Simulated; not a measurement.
# Na3SmP2: what a guessed cell relaxes into

Where does this trial cell of Na3SmP2 go when cell and atoms are let free?

Computed with an electronic-structure code (DFT PBE, scalar-relativistic, plane waves, PAW; 4f electrons in the core of a trivalent norm-conserving potential, unless a step's input says otherwise).

1 further run of the same task is left out (it didn't finish).

### 1 The system as given

Symmetry: P6/mmm, No. 191, hexagonal system. The conventional cell has a = 5.558 Å, b = 5.558 Å, c = 4.943 Å, α = 90.00°, β = 90.00°, γ = 120.00°. Na (site symmetry mmm) has 4 Na at 2.78 Å and 2 Sm at 2.78 Å and 4 P at 2.95 Å in its first shell of neighbours. Around Sm (site symmetry 6/mmm) lie 6 Na at 2.78 Å. Around P (site symmetry -6m2) lie 6 Na at 2.95 Å.

Coordinates:

```cif
data_structure
_symmetry_space_group_name_H-M 'P 1'
_symmetry_Int_Tables_number 1
_cell_length_a 5.5576
_cell_length_b 5.5576
_cell_length_c 4.9429
_cell_angle_alpha 90.000
_cell_angle_beta 90.000
_cell_angle_gamma 120.000
_cell_volume 132.22
loop_
_atom_site_label
_atom_site_type_symbol
_atom_site_fract_x
_atom_site_fract_y
_atom_site_fract_z
_atom_site_occupancy
Na1 Na 0.50000 0.00000 0.00000 1
Na2 Na 0.00000 0.50000 0.00000 1
Na3 Na 0.50000 0.50000 0.00000 1
Sm1 Sm 0.00000 0.00000 0.00000 1
P1 P 0.33333 0.66667 0.50000 1
P2 P 0.66667 0.33333 0.50000 1
```

A structure generator made this guess: random cell by space group and Wyckoff sites (P6/mmm, No. 191). Lengths come from tabulated atomic sizes and are only a guess.

### 2 A first look at the guess

input.yaml reads:

```yaml
crystal:
  lattice:
    - [5.55761139, 0.0, 0.0]
    - [-2.7788057, 4.81303265, 0.0]
    - [0.0, 0.0, 4.94293699]
  atoms:
    - { symbol: Na, position: [0.5, 0.0, 0.0] }
    - { symbol: Na, position: [0.0, 0.5, 0.0] }
    - { symbol: Na, position: [0.5, 0.5, 0.0] }
    - { symbol: Sm, position: [0.0, 0.0, 0.0] }
    - { symbol: P, position: [0.33333333, 0.66666667, 0.5] }
    - { symbol: P, position: [0.66666667, 0.33333333, 0.5] }
basis:
  ecutwfc: 690
kpoints:
  mp_grid: { grid: [6, 6, 4] }
hamiltonian:
  xc: pbe
  pseudopotentials:
    kind: paw
    paw: { Sm: "pseudopotentials/pbe/nc/lanthanide_3plus/Sm.nc.paw" }
scf:
  occupations: { method: gaussian, width: 0.1 }
  lower_state_search: "off"
output:
  forces: true
  stress: true
  eigenvalues: true
```

Run with:

```bash
dft run input.yaml --threads 1 --pin off --max-ram 2560MiB --backend cpu --events-out ev --progress --plain --runs-dir out
```

The log of the run, shortened:

```text
Warning: RAYON_NUM_THREADS=1 ignored (pool sized by the plan → 1); use --threads N
Sm: read from a norm-conserving record beside PAW files; such a site has no one-centre terms, and under a hybrid no exact exchange with its core (scaled_semilocal), whatever hamiltonian.pseudopotentials.frozen_core_exchange says
[...]
Pseudopotentials: kind: paw
Pseudopotential: Na, paw, valence charge 9, recommended cutoff 420 eV (normal), Na.paw
Pseudopotential: Sm, nc, valence charge 11, recommended cutoff 680.284656 eV (normal), <dir>
Pseudopotential: P, paw, valence charge 5, recommended cutoff 420 eV (normal), P.paw
Functional definition: PBE
[...]
Crystal: 6 atoms, lattice volume = 132.218 Å³
[...]
SCF converged after 10 iterations
Free energy (F): -7055.159023 eV
[...]
E sigma→0 (E₀):  -7055.141229 eV
Entropy (-TS):   -0.035589 eV (-5.931 meV/atom)
Fermi energy:    7.051757 eV
[...]
--- Forces (eV/Å), atoms counted from 1 ---
  atom   1  Na     0.00000000     0.00000000     0.00000000
  atom   2  Na     0.00000000     0.00000000     0.00000000
  atom   3  Na     0.00000000     0.00000000     0.00000000
  atom   4  Sm     0.00000000     0.00000000     0.00000000
  atom   5  P      0.00000000    -0.00000000     0.00000000
  atom   6  P     -0.00000000     0.00000000     0.00000000
[...]
--- Stress (GPa, compression-positive) ---
       15.594773       0.000000       0.000000
        0.000000      15.594773       0.000000
        0.000000       0.000000     -11.993885
  P = ⅓ Tr σ = 6.3986 GPa (63.986 kbar)
--- Band table (eV; the first three rows and the last of 21) ---
[...]
```

Wall time 25 s (1 thread of Intel Xeon at 2.50GHz (Skylake/Cascade Lake), shared host); peak memory 0.5 GiB.

Read-out: pressure 6.4 GPa, largest force 0.00 eV/Å, gap on this mesh none (metal). A guess like this is first relaxed loosely on the coarse mesh.

(Continued in part 2 of 4.)
